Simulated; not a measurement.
# Au started in the widest void in zincblende AlP, 65 atoms, charge +1

How high is the barrier for this jump? The start is relaxed, a band joins it to the far end, and PBEsol and HSE06 are the levels used.

Program: an electronic-structure code, PAW, plane waves. These are calculated values, not measurements.

### 1 The starting cell

65 atoms (32 Al, 32 P, 1 Au); a = 10.940 Å, b = 10.940 Å, c = 10.940 Å, α = 90.00°, β = 90.00°, γ = 90.00°. All atoms were shaken off their sites by about 0.02 Å along each axis. Defect site 1: (0.375, 0.375, 0.375).

Plan of the steps: (2) PBEsol relaxation at the single k point (¼, ¼, ¼), on 1 × NVIDIA GB200 with 8 threads of Arm Neoverse-V2; (3) HSE06 single point at the single k point (¼, ¼, ¼), on 1 × NVIDIA GB200 with 8 threads of Arm Neoverse-V2; (4) PBEsol band at the single k point (¼, ¼, ¼), on 1 × NVIDIA GB200 with 8 threads of Arm Neoverse-V2; (5) HSE06 single point at the single k point (¼, ¼, ¼), on 1 × NVIDIA GB200 with 8 threads of Arm Neoverse-V2.

### 2 Relaxation of the positions (PBEsol)

Input file in.yaml:

```yaml
crystal:
  lattice:
    - [10.940000, 0.000000, 0.000000]
    - [0.000000, 10.940000, 0.000000]
    - [0.000000, 0.000000, 10.940000]
  atoms:
    - { symbol: Al, position: [0.999063, 0.996283, 0.995996] }
    - { symbol: Al, position: [0.999879, 0.999056, 0.499765] }
    - { symbol: Al, position: [0.999098, 0.499523, 0.999715] }
    - { symbol: Al, position: [0.001075, 0.504061, 0.499892] }
    - { symbol: Al, position: [0.496359, 0.001818, 0.000140] }
    - { symbol: Al, position: [0.503195, 0.998331, 0.497050] }
    - { symbol: Al, position: [0.501900, 0.500729, 0.998224] }
    - { symbol: Al, position: [0.499329, 0.501829, 0.493997] }
    - { symbol: Al, position: [0.250946, 0.250142, 0.000368] }
    - { symbol: Al, position: [0.254308, 0.251796, 0.500212] }
    - { symbol: Al, position: [0.250435, 0.749027, 0.997907] }
    - { symbol: Al, position: [0.248211, 0.749281, 0.503384] }
    - { symbol: Al, position: [0.748782, 0.253636, 0.999322] }
    - { symbol: Al, position: [0.749275, 0.249302, 0.498493] }
    - { symbol: Al, position: [0.752018, 0.750160, 0.000672] }
    - { symbol: Al, position: [0.750889, 0.750684, 0.500771] }
    - { symbol: Al, position: [0.248693, 0.000613, 0.250091] }
    - { symbol: Al, position: [0.251881, 0.000789, 0.749934] }
    - { symbol: Al, position: [0.248892, 0.498402, 0.245763] }
    - { symbol: Al, position: [0.251038, 0.499322, 0.748172] }
    - { symbol: Al, position: [0.751577, 0.001129, 0.248083] }
    - { symbol: Al, position: [0.749459, 0.999231, 0.750833] }
    - { symbol: Al, position: [0.750029, 0.500291, 0.245833] }
    - { symbol: Al, position: [0.750642, 0.499295, 0.747671] }
    - { symbol: Al, position: [0.000012, 0.252135, 0.248321] }
    - { symbol: Al, position: [0.998956, 0.249892, 0.749944] }
    - { symbol: Al, position: [0.999646, 0.753426, 0.247744] }
    - { symbol: Al, position: [0.000580, 0.751582, 0.748761] }
    - { symbol: Al, position: [0.500734, 0.248720, 0.251721] }
    - { symbol: Al, position: [0.499552, 0.249581, 0.752738] }
    - { symbol: Al, position: [0.500075, 0.748810, 0.250580] }
    - { symbol: Al, position: [0.502662, 0.749274, 0.746434] }
    - { symbol: P, position: [0.127189, 0.126014, 0.121084] }
    - { symbol: P, position: [0.125788, 0.123888, 0.626118] }
    - { symbol: P, position: [0.126257, 0.623151, 0.126085] }
    - { symbol: P, position: [0.126264, 0.622753, 0.627300] }
    - { symbol: P, position: [0.624367, 0.127188, 0.125911] }
    - { symbol: P, position: [0.624184, 0.123924, 0.627941] }
    - { symbol: P, position: [0.627410, 0.625707, 0.124620] }
    - { symbol: P, position: [0.624336, 0.628281, 0.619861] }
    - { symbol: P, position: [0.374562, 0.374791, 0.127754] }
    - { symbol: P, position: [0.376627, 0.374773, 0.626482] }
    - { symbol: P, position: [0.374498, 0.876220, 0.125126] }
    - { symbol: P, position: [0.375077, 0.875709, 0.624504] }
    - { symbol: P, position: [0.875510, 0.374185, 0.124727] }
    - { symbol: P, position: [0.873441, 0.372715, 0.628084] }
    - { symbol: P, position: [0.873418, 0.872692, 0.126421] }
    - { symbol: P, position: [0.872554, 0.879914, 0.624323] }
    - { symbol: P, position: [0.374248, 0.124559, 0.371005] }
    - { symbol: P, position: [0.375959, 0.122393, 0.874360] }
    - { symbol: P, position: [0.374194, 0.622055, 0.378251] }
    - { symbol: P, position: [0.376960, 0.623343, 0.871967] }
    - { symbol: P, position: [0.875381, 0.125101, 0.378796] }
    - { symbol: P, position: [0.872543, 0.126639, 0.876515] }
    - { symbol: P, position: [0.872780, 0.623156, 0.375550] }
    - { symbol: P, position: [0.877313, 0.624368, 0.869985] }
    - { symbol: P, position: [0.127036, 0.373565, 0.375720] }
    - { symbol: P, position: [0.128516, 0.374246, 0.872046] }
    - { symbol: P, position: [0.125953, 0.873881, 0.373004] }
    - { symbol: P, position: [0.122061, 0.873232, 0.874897] }
    - { symbol: P, position: [0.623987, 0.378134, 0.374860] }
    - { symbol: P, position: [0.623837, 0.373806, 0.874755] }
    - { symbol: P, position: [0.623854, 0.877833, 0.370790] }
    - { symbol: P, position: [0.625030, 0.872409, 0.876596] }
    - { symbol: Au, position: [0.370643, 0.373614, 0.374722] }
  symmetry: { detect: false }
kpoints:
  mp_grid: { grid: [1, 1, 1], shift: [0.25, 0.25, 0.25] }
hamiltonian:
  xc: pbesol
total_charge: 1
scf:
  occupations: { method: fermi_dirac, width: 0.01 }
relax:
  f_tol: 0.03
  max_steps: 80
  escape_saddle: false
  adjacent_minimum: "off"
output:
  forces: true
  eigenvalues: true
  populations: true
  charged_corrections: { epsilon: 9.8 }
```

The run is started by

```
$ dft run in.yaml --threads 8 --pin off --max-ram 118750MiB --runs-dir r --events-out ev --progress --plain --backend cuda --devices 0, --max-vram 170GiB
```

The log of this run was not kept. Its report gave:

| item | value |
| --- | --- |
| plane waves | 25677 |
| k points | 1 |
| bands | 202 |
| electrons | 274 |
| SCF iterations of the last step | 4 |
| free energy (eV) | -53514.8432 |
| E at zero smearing (eV) | -53514.8432 |
| Fermi energy (eV) | 6.085 |
| largest force (eV/Å) | 0.033 on atom 25 |
| monopole term (eV) | 0.191 |

Wall time 10 s (1 × NVIDIA GB200 with 8 threads of Arm Neoverse-V2, shared host); peak host memory 1.8 GiB.

Recorded steps of the relaxation:

| accepted step | energy change (eV) | largest force component (eV/Å) | SCF cycles |
| --- | --- | --- | --- |
| 1 | 0.000 | 2.320 | 6 |
| 2 | -1.413 | 0.672 | 5 |
| 3 | -1.536 | 0.061 | 5 |
| 4 | -1.541 | 0.037 | 7 |
| 5 | -1.542 | 0.040 | 6 |
| 6 | -1.544 | 0.078 | 6 |
| 7 | -1.554 | 0.158 | 5 |
| 8 | -1.601 | 0.278 | 6 |
| 9 | -1.628 | 0.393 | 5 |
| 10 | -1.718 | 0.286 | 5 |
| 11 | -1.782 | 0.153 | 5 |
| 12 | -1.823 | 0.183 | 6 |
| 13 | -1.858 | 0.094 | 6 |
| 14 | -1.870 | 0.255 | 6 |
| 15 | -1.894 | 0.139 | 6 |
| 16 | -1.918 | 0.145 | 6 |
| 17 | -1.938 | 0.133 | 6 |
| 18 | -1.946 | 0.021 | 5 |
| 19 | -1.946 | 0.021 | 4 |

Largest shifts, less the median shift:

| atom | shift (Å) | dx | dy | dz |
| --- | --- | --- | --- | --- |
| Au65 | 2.304 | -1.363 | 1.320 | 1.308 |
| P57 | 0.195 | -0.130 | -0.091 | -0.114 |
| Al25 | 0.186 | -0.101 | -0.129 | -0.088 |
| P51 | 0.157 | 0.086 | 0.107 | -0.078 |
| Al31 | 0.124 | 0.062 | 0.070 | -0.081 |
| P36 | 0.112 | -0.052 | 0.090 | 0.041 |
| Al8 | 0.111 | 0.080 | -0.009 | 0.077 |
| Al28 | 0.107 | -0.073 | 0.038 | 0.068 |

The shell about the placed atom Au65 (Å):

| atom | before (Å) | after (Å) | own shift (Å) |
| --- | --- | --- | --- |
| P57 | 2.665 | 2.456 | 0.205 |
| P42 | 2.755 | 2.507 | 0.106 |
| P51 | 2.718 | 2.508 | 0.173 |
| P36 | 4.713 | 2.517 | 0.079 |
| Al19 | 2.372 | 2.739 | 0.051 |
| Al10 | 2.298 | 2.739 | 0.115 |
| Al4 | 4.501 | 2.759 | 0.097 |
| Al8 | 2.377 | 2.852 | 0.120 |

Top filled level 5.172 eV, lowest empty level 6.991 eV: 1.82 eV apart at the single k point (¼, ¼, ¼).

### 3 HSE06 single point

Input file in.yaml:

```yaml
crystal:
  lattice:
    - [10.940000, 0.000000, 0.000000]
    - [0.000000, 10.940000, 0.000000]
    - [0.000000, 0.000000, 10.940000]
  atoms:
    - { symbol: Al, position: [0.001200, 0.997183, 0.996657] }
    - { symbol: Al, position: [0.002236, 0.998304, 0.497552] }
    - { symbol: Al, position: [0.002245, 0.498096, 0.997781] }
    - { symbol: Al, position: [0.996154, 0.497359, 0.496813] }
    - { symbol: Al, position: [0.502054, 0.998284, 0.997739] }
    - { symbol: Al, position: [0.502020, 0.998321, 0.497510] }
    - { symbol: Al, position: [0.502010, 0.498039, 0.997821] }
    - { symbol: Al, position: [0.508781, 0.499311, 0.498859] }
    - { symbol: Al, position: [0.252052, 0.248396, 0.997572] }
    - { symbol: Al, position: [0.251309, 0.242231, 0.497071] }
    - { symbol: Al, position: [0.251953, 0.748450, 0.997966] }
    - { symbol: Al, position: [0.253166, 0.754511, 0.498426] }
    - { symbol: Al, position: [0.751065, 0.247446, 0.996778] }
    - { symbol: Al, position: [0.752118, 0.248379, 0.497462] }
    - { symbol: Al, position: [0.752231, 0.748345, 0.997562] }
    - { symbol: Al, position: [0.752249, 0.748478, 0.497572] }
    - { symbol: Al, position: [0.252058, 0.998100, 0.247864] }
    - { symbol: Al, position: [0.251956, 0.998472, 0.747923] }
    - { symbol: Al, position: [0.251278, 0.497580, 0.241831] }
    - { symbol: Al, position: [0.253217, 0.498959, 0.754006] }
    - { symbol: Al, position: [0.751055, 0.997296, 0.246935] }
    - { symbol: Al, position: [0.752232, 0.998097, 0.747806] }
    - { symbol: Al, position: [0.752103, 0.497997, 0.247858] }
    - { symbol: Al, position: [0.752256, 0.498095, 0.747951] }
    - { symbol: Al, position: [0.992950, 0.238643, 0.238095] }
    - { symbol: Al, position: [0.001572, 0.247880, 0.748502] }
    - { symbol: Al, position: [0.001569, 0.749033, 0.247341] }
    - { symbol: Al, position: [0.996041, 0.753344, 0.752806] }
    - { symbol: Al, position: [0.502764, 0.247846, 0.247304] }
    - { symbol: Al, position: [0.507864, 0.241488, 0.752962] }
    - { symbol: Al, position: [0.507836, 0.753486, 0.240959] }
    - { symbol: Al, position: [0.503122, 0.749456, 0.748912] }
    - { symbol: P, position: [0.127937, 0.120883, 0.120357] }
    - { symbol: P, position: [0.126070, 0.122873, 0.623937] }
    - { symbol: P, position: [0.126099, 0.624431, 0.122390] }
    - { symbol: P, position: [0.123649, 0.629326, 0.628828] }
    - { symbol: P, position: [0.627034, 0.123074, 0.122552] }
    - { symbol: P, position: [0.628508, 0.122008, 0.621652] }
    - { symbol: P, position: [0.628506, 0.622188, 0.121486] }
    - { symbol: P, position: [0.628790, 0.625211, 0.624699] }
    - { symbol: P, position: [0.378152, 0.372250, 0.122362] }
    - { symbol: P, position: [0.384121, 0.369424, 0.629583] }
    - { symbol: P, position: [0.376452, 0.874294, 0.121824] }
    - { symbol: P, position: [0.378807, 0.874746, 0.624545] }
    - { symbol: P, position: [0.875076, 0.373710, 0.120629] }
    - { symbol: P, position: [0.876634, 0.372239, 0.623828] }
    - { symbol: P, position: [0.876869, 0.873240, 0.122522] }
    - { symbol: P, position: [0.876460, 0.874251, 0.621881] }
    - { symbol: P, position: [0.378187, 0.122863, 0.371707] }
    - { symbol: P, position: [0.376445, 0.122366, 0.873751] }
    - { symbol: P, position: [0.384176, 0.630096, 0.368974] }
    - { symbol: P, position: [0.378823, 0.625080, 0.874232] }
    - { symbol: P, position: [0.875081, 0.121158, 0.373171] }
    - { symbol: P, position: [0.876874, 0.123048, 0.872716] }
    - { symbol: P, position: [0.876636, 0.624356, 0.371713] }
    - { symbol: P, position: [0.876470, 0.622409, 0.873722] }
    - { symbol: P, position: [0.117323, 0.363562, 0.363158] }
    - { symbol: P, position: [0.126529, 0.372665, 0.873227] }
    - { symbol: P, position: [0.126523, 0.873755, 0.372135] }
    - { symbol: P, position: [0.127757, 0.873444, 0.872928] }
    - { symbol: P, position: [0.627563, 0.372649, 0.372136] }
    - { symbol: P, position: [0.627336, 0.373799, 0.873028] }
    - { symbol: P, position: [0.627329, 0.873537, 0.373266] }
    - { symbol: P, position: [0.627814, 0.873991, 0.873457] }
    - { symbol: Au, position: [0.248218, 0.492560, 0.492100] }
  symmetry: { detect: false }
kpoints:
  mp_grid: { grid: [1, 1, 1], shift: [0.25, 0.25, 0.25] }
hamiltonian:
  xc: hse06
total_charge: 1
scf:
  occupations: { method: fermi_dirac, width: 0.01 }
output:
  forces: true
  eigenvalues: true
  populations: true
  charged_corrections: { epsilon: 9.8 }
  eigenstates: { kpoints: [[0.25, 0.25, 0.25]], e_range: [-6.0, 6.0], localisation: true }
```

The run is started by

```
$ dft run in.yaml --threads 8 --pin off --max-ram 118750MiB --runs-dir r --events-out ev --progress --plain --backend cuda --devices 0, --max-vram 170GiB
```

The log of this run was not kept. Its report gave:

| item | value |
| --- | --- |
| plane waves | 25677 |
| k points | 1 |
| bands | 202 |
| electrons | 274 |
| SCF iterations | 18 |
| outer exchange loops | 2 |
| free energy (eV) | -54610.4181 |
| E at zero smearing (eV) | -54610.4181 |
| Fermi energy (eV) | 6.087 |
| largest force (eV/Å) | 0.074 on atom 19 |
| monopole term (eV) | 0.191 |

Run time: 12 s. Hardware: 1 × NVIDIA GB200 with 8 threads of Arm Neoverse-V2, shared host; peak host memory 3.4 GiB.

At the single k point (¼, ¼, ¼) the filled levels end at 4.737 eV and the empty ones begin at 7.430 eV, a spacing of 2.69 eV.

The states next to the gap (eigenstates.tsv), from the top filled level:

| level (eV) | spin | filling | atoms sharing it | main element | its share | largest atom |
| --- | --- | --- | --- | --- | --- | --- |
| -0.41 | both | 2.00 | 44.9 | P | 0.73 | – |
| -0.25 | both | 2.00 | 37.0 | P | 0.71 | – |
| -0.25 | both | 2.00 | 37.0 | P | 0.71 | – |
| 0.00 | both | 2.00 | 46.9 | P | 0.73 | – |
| 0.00 | both | 2.00 | 46.5 | P | 0.73 | – |
| 2.69 | both | 0.00 | 31.8 | Al | 0.50 | Au65 (0.11) |
| 2.91 | both | 0.00 | 61.6 | Al | 0.59 | – |
| 2.91 | both | 0.00 | 61.6 | Al | 0.59 | – |

The largest force by HSE06 is only 0.07 eV/Å (on Al19), so the positions lie close to this level's own in this cell.

### 4 Elastic band between the two sites

in.yaml, as its differences from that of step 3:

```diff
@@ -75,3 +75,3 @@
 hamiltonian:
-  xc: hse06
+  xc: pbesol
 total_charge: 1
@@ -79,7 +79,72 @@
   occupations: { method: fermi_dirac, width: 0.01 }
-output:
-  forces: true
-  eigenvalues: true
-  populations: true
-  charged_corrections: { epsilon: 9.8 }
-  eigenstates: { kpoints: [[0.25, 0.25, 0.25]], e_range: [-6.0, 6.0], localisation: true }
+neb:
+  images: 5
+  f_tol: 0.06
+  max_iterations: 90
+  relax_end_points: true
+  final_atoms:
+    - { symbol: Al, position: [0.001200, 0.997183, 0.996657] }
+    - { symbol: Al, position: [0.002236, 0.998304, 0.497552] }
+    - { symbol: Al, position: [0.002245, 0.498096, 0.997781] }
+    - { symbol: Al, position: [0.996154, 0.497359, 0.496813] }
+    - { symbol: Al, position: [0.502054, 0.998284, 0.997739] }
+    - { symbol: Al, position: [0.502020, 0.998321, 0.497510] }
+    - { symbol: Al, position: [0.502010, 0.498039, 0.997821] }
+    - { symbol: Al, position: [0.508781, 0.499311, 0.498859] }
+    - { symbol: Al, position: [0.252052, 0.248396, 0.997572] }
+    - { symbol: Al, position: [0.251309, 0.242231, 0.497071] }
+    - { symbol: Al, position: [0.251953, 0.748450, 0.997966] }
+    - { symbol: Al, position: [0.253166, 0.754511, 0.498426] }
+    - { symbol: Al, position: [0.751065, 0.247446, 0.996778] }
+    - { symbol: Al, position: [0.752118, 0.248379, 0.497462] }
+    - { symbol: Al, position: [0.752231, 0.748345, 0.997562] }
+    - { symbol: Al, position: [0.752249, 0.748478, 0.497572] }
+    - { symbol: Al, position: [0.252058, 0.998100, 0.247864] }
+    - { symbol: Al, position: [0.251956, 0.998472, 0.747923] }
+    - { symbol: Al, position: [0.251278, 0.497580, 0.241831] }
+    - { symbol: Al, position: [0.253217, 0.498959, 0.754006] }
+    - { symbol: Al, position: [0.751055, 0.997296, 0.246935] }
+    - { symbol: Al, position: [0.752232, 0.998097, 0.747806] }
+    - { symbol: Al, position: [0.752103, 0.497997, 0.247858] }
+    - { symbol: Al, position: [0.752256, 0.498095, 0.747951] }
+    - { symbol: Al, position: [0.992950, 0.238643, 0.238095] }
+    - { symbol: Al, position: [0.001572, 0.247880, 0.748502] }
+    - { symbol: Al, position: [0.001569, 0.749033, 0.247341] }
+    - { symbol: Al, position: [0.996041, 0.753344, 0.752806] }
+    - { symbol: Al, position: [0.502764, 0.247846, 0.247304] }
+    - { symbol: Al, position: [0.507864, 0.241488, 0.752962] }
+    - { symbol: Al, position: [0.507836, 0.753486, 0.240959] }
+    - { symbol: Al, position: [0.503122, 0.749456, 0.748912] }
+    - { symbol: P, position: [0.127937, 0.120883, 0.120357] }
+    - { symbol: P, position: [0.126070, 0.122873, 0.623937] }
+    - { symbol: P, position: [0.126099, 0.624431, 0.122390] }
+    - { symbol: P, position: [0.123649, 0.629326, 0.628828] }
+    - { symbol: P, position: [0.627034, 0.123074, 0.122552] }
+    - { symbol: P, position: [0.628508, 0.122008, 0.621652] }
+    - { symbol: P, position: [0.628506, 0.622188, 0.121486] }
+    - { symbol: P, position: [0.628790, 0.625211, 0.624699] }
+    - { symbol: P, position: [0.378152, 0.372250, 0.122362] }
+    - { symbol: P, position: [0.384121, 0.369424, 0.629583] }
+    - { symbol: P, position: [0.376452, 0.874294, 0.121824] }
+    - { symbol: P, position: [0.378807, 0.874746, 0.624545] }
+    - { symbol: P, position: [0.875076, 0.373710, 0.120629] }
+    - { symbol: P, position: [0.876634, 0.372239, 0.623828] }
+    - { symbol: P, position: [0.876869, 0.873240, 0.122522] }
+    - { symbol: P, position: [0.876460, 0.874251, 0.621881] }
+    - { symbol: P, position: [0.378187, 0.122863, 0.371707] }
+    - { symbol: P, position: [0.376445, 0.122366, 0.873751] }
+    - { symbol: P, position: [0.384176, 0.630096, 0.368974] }
+    - { symbol: P, position: [0.378823, 0.625080, 0.874232] }
+    - { symbol: P, position: [0.875081, 0.121158, 0.373171] }
+    - { symbol: P, position: [0.876874, 0.123048, 0.872716] }
+    - { symbol: P, position: [0.876636, 0.624356, 0.371713] }
+    - { symbol: P, position: [0.876470, 0.622409, 0.873722] }
+    - { symbol: P, position: [0.117323, 0.363562, 0.363158] }
+    - { symbol: P, position: [0.126529, 0.372665, 0.873227] }
+    - { symbol: P, position: [0.126523, 0.873755, 0.372135] }
+    - { symbol: P, position: [0.127757, 0.873444, 0.872928] }
+    - { symbol: P, position: [0.627563, 0.372649, 0.372136] }
+    - { symbol: P, position: [0.627336, 0.373799, 0.873028] }
+    - { symbol: P, position: [0.627329, 0.873537, 0.373266] }
+    - { symbol: P, position: [0.627814, 0.873991, 0.873457] }
+    - { symbol: Au, position: [0.373218, 0.617560, 0.617100] }
```

The run is started by

```
$ dft run in.yaml --threads 8 --pin off --max-ram 118750MiB --runs-dir r --events-out ev --progress --plain --backend cuda --devices 0, --max-vram 170GiB
```

From the report of the run (the log itself wasn't saved):

| item | value |
| --- | --- |
| plane waves | 25677 |
| k points | 1 |
| bands | 202 |
| electrons | 274 |
| SCF iterations of the last step | 7 |
| free energy (eV) | -53514.4196 |
| E at zero smearing (eV) | -53514.4196 |
| Fermi energy (eV) | 5.899 |
| largest force (eV/Å) | 0.041 on atom 65 |

Run time: 40 s. Hardware: 1 × NVIDIA GB200 with 8 threads of Arm Neoverse-V2, shared host; peak host memory 2.5 GiB.

The converged band, image by image:

| image | path (Å) | energy (eV) | Au65: x | y | z (Å) |
| --- | --- | --- | --- | --- | --- |
| 0 | 0.00 | 0.000 | 2.705 | 5.386 | 5.380 |
| 1 | 0.85 | 0.168 | 3.098 | 5.790 | 5.782 |
| 2 | 1.71 | 0.299 | 3.565 | 6.255 | 6.250 |
| 3 | 2.56 | 0.424 | 4.015 | 6.701 | 6.702 |
| 4 | 3.45 | 0.253 | 4.513 | 6.398 | 7.201 |
| 5 | 4.35 | 0.071 | 4.989 | 5.897 | 7.674 |
| 6 | 5.24 | 0.000 | 5.407 | 5.401 | 8.098 |

At the highest image the nearest atoms to Au65 are Al20 at 2.51 Å, Al12 at 2.51 Å, Al8 at 2.51 Å, Al32 at 2.64 Å, P42 at 2.67 Å.

The barrier read from these images is 0.42 eV, at the single k point (¼, ¼, ¼) in a cell of 65 atoms.

(Continued in part 2 of 2.)
